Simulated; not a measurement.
# Ti4H3: further runs on a relaxed guess

The task, for Ti4H3: see whether it has a gap, which orbitals make up the states near it and how charge is shared, tighten the relaxation, test it by its phonons and get its elastic tensor.

Computed with an electronic-structure code (DFT PBE, scalar-relativistic, plane waves, PAW, unless a step's input says otherwise).

## Step 1: The structure to begin with

Symmetry: Pm-3m, No. 221, cubic system. The conventional cell has a = 4.177 Å, b = 4.177 Å, c = 4.177 Å, α = 90.00°, β = 90.00°, γ = 90.00°. Around Ti (site symmetry 4/mmm) lie 4 H at 2.09 Å. Ti (site symmetry m-3m) is surrounded by 6 H at 2.09 Å. H (site symmetry 4/mmm) has 6 Ti at 2.09 Å as nearest neighbours.

Structure file:

```
Ti H
1.0
     4.17665    0.00000    0.00000
     0.00000    4.17665    0.00000
     0.00000    0.00000    4.17665
Ti H
4 3
Direct
  0.00000 0.50000 0.50000
  0.50000 0.00000 0.50000
  0.50000 0.50000 0.00000
  0.00000 0.00000 0.00000
  0.50000 0.00000 0.00000
  0.00000 0.50000 0.00000
  0.00000 0.00000 0.50000
```

It is the end of an earlier relaxation with the same method, from a generated guess; it needn't be the stable form of this composition. At a tolerance of 0.05 Å it has space group Pm-3m (No. 221); it has 10.41 Å³/atom, an uncorrected energy of -0.26 eV/atom over the elements.

## Step 2: Electronic structure at the relaxed geometry

input.yaml reads:

```yaml
crystal:
  lattice:
    - [4.1766547886, 0.0, 0.0]
    - [0.0, 4.1766547886, 0.0]
    - [0.0, 0.0, 4.1766547886]
  atoms:
    - { symbol: Ti, position: [0.0, 0.5, 0.5] }
    - { symbol: Ti, position: [0.5, 0.0, 0.5] }
    - { symbol: Ti, position: [0.5, 0.5, 0.0] }
    - { symbol: Ti, position: [0.0, 0.0, 0.0] }
    - { symbol: H, position: [0.5, 0.0, 0.0] }
    - { symbol: H, position: [0.0, 0.5, 0.0] }
    - { symbol: H, position: [0.0, 0.0, 0.5] }
basis:
  ecutwfc: 420
kpoints:
  mp_grid: { grid: [10, 10, 10] }
  band_path:
    path:
      - [[0.0, 0.0, 0.0], [0.0, 0.5, 0.0], [0.5, 0.5, 0.0], [0.0, 0.0, 0.0], [0.5, 0.5, 0.5], [0.0, 0.5, 0.0]]
      - [[0.5, 0.5, 0.5], [0.5, 0.5, 0.0]]
    npoints: 14
hamiltonian:
  xc: pbe
scf:
  occupations: { method: gaussian, width: 0.1 }
  n_extra_bands: 17
output:
  forces: true
  stress: true
  eigenvalues: true
  populations: true
  dos: { projected: true, de: 0.02, nscf_kmesh: { grid: [12, 12, 12] } }
  bader: true
```

Launch:

```console
> dft run input.yaml --threads 1 --pin off --max-ram 2560MiB --backend cpu --events-out ev --progress --plain --runs-dir out
```

What it wrote, cut to the lines that bear on the results:

```text
Warning: RAYON_NUM_THREADS=1 ignored (pool sized by the plan → 1); use --threads N
scf.n_extra_bands = 17 over 26 filled bands (N_el = 51.0): the run solves 43 bands
[...]
Pseudopotentials: kind: paw
Pseudopotential: Ti, paw, valence charge 12, recommended cutoff 420 eV (normal), Ti.paw
Pseudopotential: H, paw, valence charge 1, recommended cutoff 420 eV (normal), H.paw
Functional definition: PBE
[...]
Crystal: 7 atoms, lattice volume = 72.859 Å³
Basis set: ecut = 420 eV, 1365 PW (Γ), exchange–correlation on 60×60×60 points (8 copies of the dense FFT grid, shifted against one another)
Bands: 43, of which v1, the nominal top of the filled ones, is band 26 counted from 1 (25 counted from 0)
Symmetry: 48 space group operations
Space group: Pm-3m (ITA 221), of the structure as read, at distance tolerance 4.2e-5 Å
k-points: 56 of 1000
[...]
SCF iter   1: F=—  HF=-10048.120845 eV  |F-HF|=—  |Δ(HF+E_count)|=         —  Δρ=8.52e-3  dr2=8.44e-2  ethr=1.77e-3  ⟨swp⟩=5.0  Hψ=8430  notcnv=0  defer=8
[...]
SCF iter   6: F=-10048.116161 eV  HF=-10048.116161 eV  |F-HF|=2.80e-9  |Δ(HF+E_count)|=   5.23e-9  Δρ=3.31e-6  dr2=5.16e-9  ethr=1.96e-10  ⟨swp⟩=7.6  Hψ=9092  notcnv=0
[...]
NSCF: frozen V_eff on 86 k-points
NSCF: frozen V_eff on 84 k-points
SCF converged after 6 iterations
Free energy (F): -10048.116161 eV
[...]
E sigma→0 (E₀):  -10048.094051 eV
Entropy (-TS):   -0.044220 eV (-6.317 meV/atom)
Fermi energy:    13.452999 eV
[...]
--- Forces (eV/Å), atoms counted from 1 ---
  atom   1  Ti     0.00000000    -0.00000000     0.00000000
  atom   2  Ti     0.00000000    -0.00000000     0.00000000
  atom   3  Ti    -0.00000000     0.00000000     0.00000000
  atom   4  Ti    -0.00000000    -0.00000000    -0.00000000
  atom   5  H      0.00000000    -0.00000000     0.00000000
  atom   6  H     -0.00000000     0.00000000     0.00000000
  atom   7  H     -0.00000000     0.00000000     0.00000000
[...]
--- Stress (GPa, compression-positive) ---
       -0.004293      -0.000000       0.000000
        0.000000      -0.004293       0.000000
       -0.000000       0.000000      -0.004293
  P = ⅓ Tr σ = -0.0043 GPa (-0.043 kbar)
--- Band table (eV; the first three rows and the last of 56) ---
[...]
--- Löwdin populations: 7 sites ---
  site symbol       q [e]
     0     Ti     11.7336
     1     Ti     11.7336
     2     Ti     11.7336
     3     Ti     11.6956
     4      H      1.2060
     5      H      1.2060
     6      H      1.2060
  spilling = 0.009523 (of n_electrons = 51.000000)
--- Bader charges: 7 sites ---
  site symbol  charge [e]  shift [e]
     0     Ti      0.5186     0.0013
     1     Ti      0.5186     0.0013
     2     Ti      0.5186     0.0013
     3     Ti      0.6888     0.0019
     4      H     -0.7482     0.0019
     5      H     -0.7482     0.0019
     6      H     -0.7482     0.0019
  estimated error of the sums over rays = 4.0e-4 e
```

Run time: 38 s. Hardware: 1 thread of Intel Xeon 6975P-C (Granite Rapids), shared host; peak memory 0.47 GiB.

Site by site:

```
atom  Löwdin electrons  Bader charge (e)  Bader volume (Å³)
 Ti1             11.73             +0.52               14.3
 Ti2             11.73             +0.52               14.3
 Ti3             11.73             +0.52               14.3
 Ti4             11.70             +0.69               12.8
  H5              1.21             -0.75                5.7
  H6              1.21             -0.75                5.7
  H7              1.21             -0.75                5.7
```

The Löwdin counts miss 0.49 of the 51 electrons, which the atomic orbitals do not span, so they are no charges.

From bands.tsv, the levels nearest the Fermi level at the path's corners, in eV from the Fermi level:

```tsv
point	band 22	band 23	band 24	band 25	band 26	band 27	band 28	band 29
Γ	-1.83	-1.83	0.69	0.69	0.69	1.81	1.81	1.81
X	-0.76	-0.76	-0.67	-0.67	-0.63	0.51	0.62	1.48
M	-0.95	-0.95	-0.74	-0.67	-0.67	-0.42	-0.20	1.08
Γ	-1.83	-1.83	0.69	0.69	0.69	1.81	1.81	1.81
R	-2.95	-2.95	0.24	0.24	0.29	0.29	0.29	0.50
X	-0.76	-0.76	-0.67	-0.67	-0.63	0.51	0.62	1.48
R	-2.95	-2.95	0.24	0.24	0.29	0.29	0.29	0.50
M	-0.95	-0.95	-0.74	-0.67	-0.67	-0.42	-0.20	1.08
```

States per cell in windows of 1 eV, from dos.tsv and pdos.tsv (zero at the Fermi level):

| from | to | total | Ti 4s | Ti 3d | H 1s |
| --- | --- | --- | --- | --- | --- |
| -8 | -7 | 0.95 | 0.37 | 0.07 | 0.42 |
| -7 | -6 | 3.35 | 0.45 | 0.96 | 1.81 |
| -6 | -5 | 1.22 | 0.07 | 0.26 | 0.84 |
| -5 | -4 | 0.00 | 0.00 | 0.00 | 0.00 |
| -4 | -3 | 0.01 | 0.00 | 0.01 | 0.00 |
| -3 | -2 | 2.69 | 0.84 | 1.67 | 0.10 |
| -2 | -1 | 4.79 | 0.31 | 4.29 | 0.06 |
| -1 | 0 | 5.42 | 0.25 | 4.79 | 0.03 |
| 0 | 1 | 6.48 | 0.32 | 5.78 | 0.03 |
| 1 | 2 | 6.11 | 0.06 | 5.84 | 0.02 |
| 2 | 3 | 6.17 | 0.06 | 5.99 | 0.04 |
| 3 | 4 | 7.20 | 0.14 | 6.72 | 0.21 |
| 4 | 5 | 2.27 | 0.28 | 1.29 | 0.35 |
| 5 | 6 | 0.82 | 0.08 | 0.32 | 0.18 |

Below -8 eV lie 33 or so more states.

## Step 3: Changing settings: ecutwfc 500 eV

input.yaml reads:

```yaml
crystal:
  lattice:
    - [4.1766547886, 0.0, 0.0]
    - [0.0, 4.1766547886, 0.0]
    - [0.0, 0.0, 4.1766547886]
  atoms:
    - { symbol: Ti, position: [0.0, 0.5, 0.5] }
    - { symbol: Ti, position: [0.5, 0.0, 0.5] }
    - { symbol: Ti, position: [0.5, 0.5, 0.0] }
    - { symbol: Ti, position: [0.0, 0.0, 0.0] }
    - { symbol: H, position: [0.5, 0.0, 0.0] }
    - { symbol: H, position: [0.0, 0.5, 0.0] }
    - { symbol: H, position: [0.0, 0.0, 0.5] }
basis:
  ecutwfc: "500 eV"
kpoints:
  mp_grid: { grid: [10, 10, 10] }
hamiltonian:
  xc: pbe
scf:
  occupations: { method: gaussian, width: 0.1 }
output:
  forces: true
  eigenvalues: true
  stress: true
```

Launch:

```console
> dft run input.yaml --threads 1 --pin off --max-ram 2560MiB --backend cpu --events-out ev --progress --plain --runs-dir out
```

What it wrote, cut to the lines that bear on the results:

```text
Warning: RAYON_NUM_THREADS=1 ignored (pool sized by the plan → 1); use --threads N
[...]
Pseudopotentials: kind: paw
Pseudopotential: Ti, paw, valence charge 12, recommended cutoff 420 eV (normal), Ti.paw
Pseudopotential: H, paw, valence charge 1, recommended cutoff 420 eV (normal), H.paw
Functional definition: PBE
[...]
Crystal: 7 atoms, lattice volume = 72.859 Å³
Basis set: ecut = 500 eV, 1839 PW (Γ), exchange–correlation on 64×64×64 points (8 copies of the dense FFT grid, shifted against one another)
Bands: 33, of which v1, the nominal top of the filled ones, is band 26 counted from 1 (25 counted from 0)
Symmetry: 48 space group operations
Space group: Pm-3m (ITA 221), of the structure as read, at distance tolerance 4.2e-5 Å
k-points: 56 of 1000
[...]
SCF iter   1: F=—  HF=-10048.128469 eV  |F-HF|=—  |Δ(HF+E_count)|=         —  Δρ=8.58e-3  dr2=8.51e-2  ethr=1.77e-3  ⟨swp⟩=4.1  Hψ=6878  notcnv=0
[...]
SCF iter   6: F=-10048.124872 eV  HF=-10048.124872 eV  |F-HF|=2.72e-8  |Δ(HF+E_count)|=   5.15e-8  Δρ=6.78e-6  dr2=3.20e-8  ethr=1.96e-10  ⟨swp⟩=8.2  Hψ=7053  notcnv=0
[...]
SCF converged after 6 iterations
Free energy (F): -10048.124872 eV
[...]
E sigma→0 (E₀):  -10048.102759 eV
Entropy (-TS):   -0.044225 eV (-6.318 meV/atom)
Fermi energy:    13.452271 eV
[...]
--- Forces (eV/Å), atoms counted from 1 ---
  atom   1  Ti     0.00000000     0.00000000     0.00000000
  atom   2  Ti     0.00000000    -0.00000000    -0.00000000
  atom   3  Ti     0.00000000     0.00000000    -0.00000000
  atom   4  Ti    -0.00000000     0.00000000     0.00000000
  atom   5  H     -0.00000000    -0.00000000     0.00000000
  atom   6  H      0.00000000    -0.00000000     0.00000000
  atom   7  H      0.00000000     0.00000000     0.00000000
[...]
--- Stress (GPa, compression-positive) ---
       -0.026517       0.000000      -0.000000
       -0.000000      -0.026517       0.000000
        0.000000       0.000000      -0.026517
  P = ⅓ Tr σ = -0.0265 GPa (-0.265 kbar)
--- Band table (eV; the first three rows and the last of 56) ---
[...]
```

Wall time 3.7 s (1 thread of Intel Xeon 6975P-C (Granite Rapids), shared host); peak memory 0.44 GiB.

```
    run     ending  energy change  pressure (GPa)  gap (eV)  force (eV/Å)  cycles   time
 step 2  converged              0             0.0      0.00          0.00       6   38 s
variant  converged  -1.2 meV/atom             0.0      0.00          0.00       6  3.7 s
```

Changing the cutoff moves the energy by -1.2 meV/atom. More plane waves (500 against 420 eV) lower the energy, so the reference carries about that much basis error.

## Step 4: Tight relaxation for the response runs, on the response runs' mesh and smearing

input.yaml reads:

```yaml
crystal:
  lattice:
    - [4.1766547886, 0.0, 0.0]
    - [0.0, 4.1766547886, 0.0]
    - [0.0, 0.0, 4.1766547886]
  atoms:
    - { symbol: Ti, position: [0.0, 0.5, 0.5] }
    - { symbol: Ti, position: [0.5, 0.0, 0.5] }
    - { symbol: Ti, position: [0.5, 0.5, 0.0] }
    - { symbol: Ti, position: [0.0, 0.0, 0.0] }
    - { symbol: H, position: [0.5, 0.0, 0.0] }
    - { symbol: H, position: [0.0, 0.5, 0.0] }
    - { symbol: H, position: [0.0, 0.0, 0.5] }
basis:
  ecutwfc: 420
kpoints:
  mp_grid: { grid: [10, 10, 10] }
hamiltonian:
  xc: pbe
scf:
  occupations: { method: fermi_dirac, width: 0.15 }
output:
  forces: true
  stress: true
  eigenvalues: true
relax:
  adjacent_minimum: "off"
  f_tol: 0.001
  max_steps: 60
  cell: { stress_tol: 0.01 }
```

Launch:

```console
> dft run input.yaml --threads 1 --pin off --max-ram 2560MiB --backend cpu --events-out ev --progress --plain --runs-dir out
```

What it wrote, cut to the lines that bear on the results:

```text
Warning: RAYON_NUM_THREADS=1 ignored (pool sized by the plan → 1); use --threads N
band count auto-derived: 34 (N_el = 51.0; filled up to band 26; 33 by the electrons, moments and atoms)
[...]
Pseudopotentials: kind: paw
Pseudopotential: Ti, paw, valence charge 12, recommended cutoff 420 eV (normal), Ti.paw
Pseudopotential: H, paw, valence charge 1, recommended cutoff 420 eV (normal), H.paw
Functional definition: PBE
[...]
Crystal: 7 atoms, lattice volume = 72.859 Å³
Basis set: ecut = 420 eV, 1365 PW (Γ), exchange–correlation on 60×60×60 points (8 copies of the dense FFT grid, shifted against one another)
Bands: 34, of which v1, the nominal top of the filled ones, is band 26 counted from 1 (25 counted from 0)
Symmetry: 48 space group operations
Space group: Pm-3m (ITA 221), of the structure as read, at distance tolerance 4.2e-5 Å
k-points: 56 of 1000
[...]
--- Relaxed structure (3 steps of the walk, 2 accepted, 1 SCFs on fresh bases) ---
  F+E_penalty+E_count = -10048.38501145 eV   max|allowed force component| = 1.135e-28 eV/Å   (the final SCF, on the basis selected at the relaxed cell)
  cell:  # Å, volume = 73.1351 Å³
    - [4.181915625502705, 0.0, 0.0]
    - [-6.419766481290786e-35, 4.181915625502705, -6.419766481290786e-35]
    - [0.0, -6.419766481290786e-35, 4.181915625502705]
  atoms:
    - { symbol: Ti, position: [9.454905161951142e-48, 0.5000000000000001, 0.5000000000000001] }
    - { symbol: Ti, position: [0.5000000000000001, 3.088379622511532e-48, 0.5000000000000001] }
    - { symbol: Ti, position: [0.5000000000000001, 0.5000000000000001, 9.047308543662082e-49] }
    - { symbol: Ti, position: [-3.94732908569036e-47, 6.58408250656653e-48, 2.6523555121239575e-48] }
    - { symbol: H, position: [0.5000000000000001, -1.2637693910708267e-47, 2.6523555121239575e-48] }
    - { symbol: H, position: [-4.995931796104332e-47, 0.5000000000000001, 6.855641481386482e-49] }
    - { symbol: H, position: [-4.49340227936294e-47, 4.180204006584194e-48, 0.5000000000000001] }
```

Wall time 16 s (1 thread of Intel Xeon 6975P-C (Granite Rapids), shared host); peak memory 0.44 GiB.

Relaxation path:

| step | energy from step 1 (eV/cell) | largest force component (eV/Å) | pressure (GPa) | volume (Å³) |
| --- | --- | --- | --- | --- |
| 1 | 0.0000 | 0.0000 | 0.49 | 72.86 |
| 2 | 0.0005 | 0.0000 | -0.54 | 73.44 |
| 3 | -0.0002 | 0.0000 | 0.00 | 73.14 |
| 4 | -0.0004 | 0.0000 | 0.00 | 73.14 |

Step 1 is the start. Step 4 repeats the geometry before it on a plane-wave basis chosen anew for that cell, so its energy need not be comparable with the rows above. Step 2 was tried and not accepted.

|  | before | after | change |
| --- | --- | --- | --- |
| a (Å) | 4.177 | 4.182 | +0.1 % |
| b (Å) | 4.177 | 4.182 | +0.1 % |
| c (Å) | 4.177 | 4.182 | +0.1 % |
| volume (Å³/atom) | 10.41 | 10.45 | +0.4 % |
| shortest distance (Å) | 2.088 | 2.091 | +0.1 % |
| space group (0.01 Å) | Pm-3m | Pm-3m | same |

Forces and stress were held to the start's 48 operations: a distortion of lower symmetry was not tested.

[end of part 1 of 2]
